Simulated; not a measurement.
# SnBiO2: a short molecular-dynamics run

Aim: set SnBiO2 (a partly substituted structure, 16 atoms, not relaxed) in motion for 60 steps of 0.5 fs under a Langevin thermostat at 100 K, and see how temperature, energy and positions respond.

Program: an electronic-structure code. Level of theory: DFT PBE, plane waves, PAW, scalar-relativistic, no spin polarisation. These are calculated values, not measurements.

### Step 1. The starting structure

The cell holds 16 atoms (Bi4O8Sn4): a = 5.386 Å, b = 5.721 Å, c = 10.670 Å, α = 106.28°, β = 104.47°, γ = 89.43°.

Structure file:

```
O Bi Sn
1.0
     0.01516   -0.02705    5.38638
    -0.03024   -5.72045    0.02820
     9.90458    2.92614   -2.67991
O Bi Sn
8 4 4
Direct
  0.09492 0.32640 0.18155
  0.92143 0.67964 0.81704
  0.59061 0.84235 0.17552
  0.39693 0.13242 0.81930
  0.22541 0.94402 0.41967
  0.81865 0.07092 0.59204
  0.70326 0.45546 0.41173
  0.27709 0.52260 0.57929
  0.10380 0.85711 0.17176
  0.90073 0.13711 0.81664
  0.60140 0.31739 0.18408
  0.40036 0.68887 0.82992
  0.50620 0.24896 0.48718
  0.00502 0.75789 0.50609
  0.51211 0.76616 0.50910
  0.99438 0.25013 0.49229
```

### Step 2. Molecular dynamics

input.yaml

```yaml
crystal:
  lattice:
    - [0.015165, -0.027051, 5.386381]
    - [-0.030242, -5.720447, 0.028198]
    - [9.904583, 2.926139, -2.679905]
  atoms:
    - { symbol: O, position: [0.09492, 0.326402, 0.18155] }
    - { symbol: O, position: [0.92143, 0.679641, 0.817041] }
    - { symbol: O, position: [0.590608, 0.842348, 0.175519] }
    - { symbol: O, position: [0.396929, 0.132423, 0.819297] }
    - { symbol: O, position: [0.22541, 0.944017, 0.419671] }
    - { symbol: O, position: [0.818649, 0.070921, 0.59204] }
    - { symbol: O, position: [0.703258, 0.455459, 0.411734] }
    - { symbol: O, position: [0.277091, 0.522596, 0.579292] }
    - { symbol: Bi, position: [0.103804, 0.857108, 0.17176] }
    - { symbol: Bi, position: [0.900731, 0.137105, 0.816637] }
    - { symbol: Bi, position: [0.601399, 0.317393, 0.184083] }
    - { symbol: Bi, position: [0.400363, 0.688869, 0.829922] }
    - { symbol: Sn, position: [0.506198, 0.24896, 0.487176] }
    - { symbol: Sn, position: [0.005015, 0.757892, 0.506091] }
    - { symbol: Sn, position: [0.512115, 0.76616, 0.509098] }
    - { symbol: Sn, position: [0.994381, 0.250127, 0.49229] }
kpoints:
  mp_grid: { grid: [3, 3, 2] }
magnetization:
  spin_polarized: false
scf:
  occupations: { method: gaussian, width: 0.1 }
hamiltonian:
  pseudopotentials: { kind: paw }
  xc: pbe
basis:
  ecutwfc: 420
md:
  timestep: 0.5
  n_steps: 60
  ensemble: nvt_langevin
  temperature: 100.0
  initial_velocities: maxwell_boltzmann
  seed: 300046
```

On the command line:

```console
dft run input.yaml --threads 2 --pin off --max-ram 2560MiB --backend cpu --events-out ev --progress --plain --runs-dir out
```

Log, cut to the lines that bear on the results:

```text
Warning: md: disabling space-group detection — thermal motion breaks the input geometry's symmetry, so no spatial operation reduces the k-mesh or symmetrises the density; time reversal is kept, so that k and −k are solved as one point where they differ and the mesh holds both, and exact [...]
Warning: RAYON_NUM_THREADS=2 ignored (pool sized by the plan → 2); use --threads N
[...]
Pseudopotentials: kind: paw
Pseudopotential: O, paw, valence charge 6, recommended cutoff 420 eV (normal), O.paw
Pseudopotential: Bi, paw, valence charge 15, recommended cutoff 420 eV (normal), Bi.paw
Pseudopotential: Sn, paw, valence charge 14, recommended cutoff 420 eV (normal), Sn.paw
Functional definition: PBE
[...]
Crystal: 16 atoms, lattice volume = 304.934 Å³
Basis set: ecut = 420 eV, 5933 PW (Γ), exchange–correlation on 80×80×144 points (8 copies of the dense FFT grid, shifted against one another)
Bands: 99, of which v1, the nominal top of the filled ones, is band 82 counted from 1 (81 counted from 0)
Symmetry: 1 space group operations
k-points: 10 of 18 (time reversal used)
[...]
SCF iter   1: F=—  HF=-78200.268383 eV  |F-HF|=—  |Δ(HF+E_count)|=         —  Δρ=1.40e-2  dr2=3.63e0  ethr=1.77e-3  ⟨swp⟩=6.8  Hψ=4097  notcnv=0
[...]
md step     0: t =     0.00 fs  T =    93.8 K  F+E_penalty+E_count = -78200.02971008 eV  E_kin = 0.193890 eV  (11 SCF iters)
[...]
md step     1: t =     0.50 fs  T =   104.0 K  F+E_penalty+E_count = -78200.04311567 eV  E_kin = 0.215190 eV  (7 SCF iters)
[...]
SCF iter   4: F=—  HF=-78200.062967 eV  |F-HF|=—  |Δ(HF+E_count)|=   9.02e-6  Δρ=2.83e-5  dr2=4.53e-6  ethr=1.45e-8  ⟨swp⟩=2.0  Hψ=1566  notcnv=0
```

### Step 3. The log goes on

Output, continued, cut to the lines that bear on the results:

```text
SCF iter   5: F=—  HF=-78200.062930 eV  |F-HF|=—  |Δ(HF+E_count)|=   3.71e-5  Δρ=7.88e-6  dr2=4.14e-7  ethr=2.76e-9  ⟨swp⟩=3.0  Hψ=1817  notcnv=0
[...]
md step     2: t =     1.00 fs  T =   112.2 K  F+E_penalty+E_count = -78200.06292991 eV  E_kin = 0.232062 eV  (7 SCF iters)
[...]
md step    16: t =     8.00 fs  T =   458.4 K  F+E_penalty+E_count = -78200.86238550 eV  E_kin = 0.948006 eV  (4 SCF iters)
[...]
md step    30: t =    15.00 fs  T =  1183.7 K  F+E_penalty+E_count = -78202.46882378 eV  E_kin = 2.448172 eV  (8 SCF iters)
[...]
md step    44: t =    22.00 fs  T =  1843.3 K  F+E_penalty+E_count = -78204.24198124 eV  E_kin = 3.812287 eV  (5 SCF iters)
[...]
md step    58: t =    29.00 fs  T =  2139.9 K  F+E_penalty+E_count = -78205.35242284 eV  E_kin = 4.425662 eV  (4 SCF iters)
md step    59: t =    29.50 fs  T =  2129.7 K  F+E_penalty+E_count = -78205.40671379 eV  E_kin = 4.404499 eV  (4 SCF iters)
[...]
md step    60: t =    30.00 fs  T =  2105.2 K  F+E_penalty+E_count = -78205.45922159 eV  E_kin = 4.353948 eV  (8 SCF iters)
SCF converged after 8 iterations
Free energy (F): -78205.459222 eV
[...]
E sigma→0 (E₀):  -78205.445568 eV
Entropy (-TS):   -0.027307 eV (-1.707 meV/atom)
Fermi energy:    10.096603 eV
[...]
--- Forces (eV/Å), atoms counted from 1 ---
  atom   1  O     -0.04967144     1.15622903     0.57014742
  atom   2  O     -0.08819897    -0.73518743     0.53857344
  atom   3  O      0.07664462    -1.18105345    -0.60102961
  atom   4  O     -0.00430167     1.06736861     0.21514108
  atom   5  O      3.85462436     1.67321961    -0.44050913
  atom   6  O     -3.59844204    -2.29909400     0.54908279
  atom   7  O      2.85060084    -1.75009751    -0.16747516
  atom   8  O     -0.46253827     1.08107746     0.25769029
[...]
--- MD trajectory: 60 steps, t = 0.0 → 30.0 fs ---
  final state: T = 2105.2 K   F+E_penalty+E_count = -78205.45922159 eV   E_kin = 4.353948 eV
```

Run time: 9.6 min. Hardware: 2 threads of Arm Neoverse V2, shared host; peak memory 0.92 GiB.

### Step 4. What the atoms did

One step in 3; energies are changes from step 0; msd is the mean square displacement from the start, the centre of mass held:

```tsv
time (fs)	T (K)	potential energy change (meV/atom)	msd O (Å²)	msd Sn (Å²)	msd Bi (Å²)
0.0	94	0.0	0.000	0.000	0.000
1.5	124	-3.7	0.000	0.000	0.000
3.0	180	-10.6	0.000	0.000	0.000
4.5	253	-20.3	0.001	0.000	0.000
6.0	331	-32.4	0.001	0.000	0.000
7.5	422	-46.7	0.002	0.000	0.000
9.0	533	-63.4	0.004	0.000	0.000
10.5	654	-82.4	0.007	0.000	0.000
12.0	816	-103.6	0.011	0.000	0.000
13.5	1006	-127.4	0.017	0.001	0.000
15.0	1184	-152.4	0.024	0.001	0.000
16.5	1327	-178.3	0.034	0.001	0.000
18.0	1488	-204.1	0.045	0.001	0.001
19.5	1632	-228.1	0.060	0.001	0.001
21.0	1756	-249.6	0.077	0.001	0.001
22.5	1889	-270.0	0.097	0.001	0.001
24.0	2006	-288.8	0.119	0.002	0.001
25.5	2086	-304.5	0.145	0.002	0.002
27.0	2101	-317.7	0.172	0.002	0.002
28.5	2129	-329.2	0.201	0.002	0.002
30.0	2105	-339.3	0.231	0.003	0.003
```

time (fs), T (K) and a bar:
```
      0.0         94 
      1.5        124 
      2.5        160 #
      4.0        228 ##
      5.0        279 ###
      6.5        353 ####
      8.0        458 #####
      9.0        533 ######
     10.5        654 ########
     11.5        748 ##########
     13.0        949 #############
     14.5       1120 ###############
     15.5       1239 #################
     17.0       1381 ###################
     18.5       1561 ######################
     19.5       1632 #######################
     21.0       1756 #########################
     22.0       1843 ##########################
     23.5       1987 ############################
     25.0       2067 #############################
     26.0       2081 #############################
     27.5       2099 ##############################
     28.5       2129 ##############################
     30.0       2105 ##############################
```

Pair distribution over the second half of the run:

```tsv
r (Å)	g O–Bi	g O–Sn
0.68	0.00	0.00
0.84	0.00	0.00
1.00	0.00	0.00
1.16	0.00	0.00
1.32	0.00	0.00
1.48	0.00	0.00
1.64	0.00	0.00
1.80	0.74	0.00
1.96	2.13	0.00
2.12	1.21	1.70
2.28	1.10	8.21
2.44	2.12	3.69
```

First peaks of g(r) (not always the tallest), and, where a minimum follows, the mean number of second-named atoms round a first-named one up to the next minimum:

```tsv
pair	peak (Å)	height	minimum (Å)	neighbours
O–Bi	1.96	2.1	-	-
```

### Step 5. Frames from the trajectory

Positions (Å) and forces (eV/Å):

```xyz
16
Lattice="0.015 -0.027 5.386 -0.030 -5.720 0.028 9.905 2.926 -2.680" Properties=species:S:1:pos:R:3:forces:R:3 pbc="T T T" time_fs=5.0 T=279 dE=-0.3851
O     1.782   -1.339    0.060    0.078    0.591    0.075
O     8.078   -1.553    2.793    0.166   -0.831    0.732
O     1.728   -4.329    2.736   -0.173   -0.543   -0.388
O     8.124    1.639   -0.049    0.004    0.921   -0.289
O     4.100   -4.170    0.103   -2.715    0.231   -0.365
O     5.910    1.297    2.815    2.782   -0.750   -0.070
O     4.058   -1.440    2.702   -2.692   -1.083   -0.026
O     5.745   -1.312   -0.032    2.444    0.183    0.476
Bi    1.677   -4.399    0.122   -0.973   -0.414    0.225
Bi    8.096    1.581    2.663    2.052    0.696   -0.007
Bi    1.815   -1.292    2.750   -1.926    0.308    0.046
Bi    8.208   -1.524   -0.046    0.946   -0.712   -0.419
Sn    4.833   -0.009    1.422   -0.270    0.200   -1.324
Sn    4.991   -2.851   -1.309    0.067   -0.061    0.026
Sn    5.028   -2.910    1.425    1.567    0.729    0.150
Sn    4.886   -0.019    4.051   -1.357    0.537    1.159
16
Lattice="0.015 -0.027 5.386 -0.030 -5.720 0.028 9.905 2.926 -2.680" Properties=species:S:1:pos:R:3:forces:R:3 pbc="T T T" time_fs=10.0 T=610 dE=-1.2130
O     1.781   -1.336    0.087    0.094    0.616    0.266
O     8.072   -1.591    2.804    0.169   -1.020    0.761
O     1.728   -4.346    2.727   -0.163   -0.592   -0.488
O     8.126    1.660   -0.048    0.021    1.080   -0.291
O     4.028   -4.160    0.083   -2.715    0.512   -0.173
O     5.987    1.282    2.807    2.391   -0.724    0.206
O     4.010   -1.476    2.708   -2.685   -0.870   -0.290
O     5.794   -1.324   -0.011    2.453    0.222    0.324
Bi    1.675   -4.396    0.123   -0.958   -0.440    0.269
Bi    8.098    1.581    2.658    2.434    0.831    0.003
Bi    1.807   -1.291    2.746   -1.947    0.395   -0.093
Bi    8.212   -1.526   -0.046    0.912   -0.794   -0.461
Sn    4.840   -0.005    1.415   -0.436    0.159   -0.713
Sn    4.994   -2.847   -1.311    0.233   -0.256    0.195
Sn    5.033   -2.912    1.434    1.281    0.365   -0.172
Sn    4.886   -0.019    4.059   -1.084    0.516    0.658
16
Lattice="0.015 -0.027 5.386 -0.030 -5.720 0.028 9.905 2.926 -2.680" Properties=species:S:1:pos:R:3:forces:R:3 pbc="T T T" time_fs=15.0 T=1184 dE=-2.4391
O     1.784   -1.324    0.115    0.088    0.712    0.487
O     8.069   -1.639    2.823    0.180   -1.223    0.800
O     1.724   -4.368    2.710   -0.170   -0.697   -0.659
O     8.129    1.698   -0.053    0.055    1.290   -0.283
O     3.914   -4.141    0.058   -2.564    0.764   -0.115
O     6.095    1.263    2.804    1.359   -0.895    0.450
O     3.926   -1.521    2.708   -2.367   -0.731   -0.468
O     5.875   -1.332    0.020    2.523    0.313    0.233
Bi    1.673   -4.393    0.124   -1.051   -0.489    0.327
Bi    8.102    1.580    2.654    3.357    1.075    0.022
Bi    1.797   -1.291    2.741   -2.210    0.520   -0.228
Bi    8.218   -1.527   -0.048    0.821   -0.951   -0.546
Sn    4.846   -0.002    1.406   -0.528    0.278   -0.185
Sn    4.996   -2.845   -1.314    0.350   -0.304    0.473
Sn    5.040   -2.912    1.442    0.953   -0.066   -0.526
Sn    4.884   -0.019    4.069   -0.796    0.404    0.218
16
Lattice="0.015 -0.027 5.386 -0.030 -5.720 0.028 9.905 2.926 -2.680" Properties=species:S:1:pos:R:3:forces:R:3 pbc="T T T" time_fs=20.0 T=1683 dE=-3.7684
O     1.790   -1.301    0.146    0.053    0.909    0.634
O     8.068   -1.706    2.849    0.125   -1.233    0.818
O     1.720   -4.403    2.685   -0.164   -0.898   -0.794
O     8.135    1.749   -0.062    0.092    1.421   -0.228
O     3.767   -4.110    0.027   -1.719    0.923   -0.017
O     6.219    1.234    2.810   -1.032   -1.385    0.450
O     3.809   -1.574    2.697   -1.108   -0.764   -0.324
O     5.990   -1.339    0.056    2.248    0.426    0.062
Bi    1.670   -4.389    0.125   -1.709   -0.626    0.482
Bi    8.111    1.580    2.650    5.399    1.538   -0.070
Bi    1.784   -1.291    2.737   -3.097    0.772   -0.390
Bi    8.225   -1.529   -0.049    0.912   -1.215   -0.676
Sn    4.851    0.002    1.397   -0.516    0.304    0.069
Sn    5.000   -2.845   -1.318    0.375   -0.288    0.804
Sn    5.049   -2.911    1.448    0.689   -0.233   -0.872
Sn    4.879   -0.018    4.079   -0.547    0.347    0.051
16
Lattice="0.015 -0.027 5.386 -0.030 -5.720 0.028 9.905 2.926 -2.680" Properties=species:S:1:pos:R:3:forces:R:3 pbc="T T T" time_fs=25.0 T=2067 dE=-4.7940
O     1.799   -1.268    0.189    0.001    1.073    0.664
O     8.068   -1.793    2.890    0.002   -1.037    0.771
O     1.715   -4.456    2.655   -0.067   -1.086   -0.760
O     8.146    1.820   -0.077    0.084    1.385   -0.072
O     3.603   -4.065   -0.006    0.237    1.223   -0.136
O     6.322    1.187    2.824   -3.516   -2.051    0.621
O     3.680   -1.634    2.682    0.793   -1.129   -0.278
O     6.134   -1.340    0.093    1.619    0.802    0.084
Bi    1.666   -4.385    0.126   -3.558   -1.051    0.773
Bi    8.124    1.583    2.645    7.671    2.162   -0.209
Bi    1.768   -1.290    2.732   -4.684    1.260   -0.658
Bi    8.232   -1.530   -0.051    1.518   -1.528   -0.901
Sn    4.854    0.007    1.389   -0.595    0.134    0.090
Sn    5.004   -2.845   -1.319    0.442   -0.097    1.045
Sn    5.058   -2.910    1.451    0.577   -0.158   -1.102
Sn    4.875   -0.017    4.090   -0.523    0.097    0.069
16
Lattice="0.015 -0.027 5.386 -0.030 -5.720 0.028 9.905 2.926 -2.680" Properties=species:S:1:pos:R:3:forces:R:3 pbc="T T T" time_fs=30.0 T=2105 dE=-5.4295
O     1.805   -1.222    0.240   -0.050    1.156    0.570
O     8.070   -1.889    2.944   -0.088   -0.735    0.539
O     1.708   -4.526    2.621    0.077   -1.181   -0.601
O     8.154    1.911   -0.091   -0.004    1.067    0.215
O     3.452   -4.004   -0.040    3.855    1.673   -0.441
O     6.370    1.114    2.841   -3.598   -2.299    0.549
O     3.566   -1.708    2.663    2.851   -1.750   -0.167
O     6.296   -1.332    0.126   -0.463    1.081    0.258
Bi    1.658   -4.384    0.125   -6.901   -1.951    1.262
Bi    8.145    1.588    2.640    7.653    2.340   -0.209
Bi    1.748   -1.287    2.725   -6.441    1.939   -0.881
Bi    8.241   -1.533   -0.054    3.437   -1.685   -1.209
Sn    4.855    0.013    1.382   -0.457   -0.073    0.203
Sn    5.009   -2.845   -1.316    0.243    0.318    1.180
Sn    5.070   -2.910    1.452    0.298    0.243   -1.211
Sn    4.872   -0.016    4.101   -0.410   -0.143   -0.057
```

### Step 6. Summary of results

| quantity | value |
| --- | --- |
| length | 60 steps of 0.5 fs |
| temperature, first and last step | 94 and 2105 K |
| temperature, second half | mean 1804 K, from 1184 to 2140 K |
| potential energy, second half | -261 meV/atom from the start |
| mean square displacement, second half | O 0.108, Sn 0.002, Bi 0.001 Å² |

In words: Against a set 100 K the second half averages 1804 K, going from 1184 to 2105 K over that half; the potential energy of that half lies 261 meV/atom under the start, so the atoms have moved to lower-lying arrangements, and the energy set free heats the cell. The farthest move is 0.72 Å against a mean nearest distance of 2.2 Å: a large displacement, and the run is too short to tell whether atoms leave their places. Averages from a run of 30 fs with 16 atoms are rough.
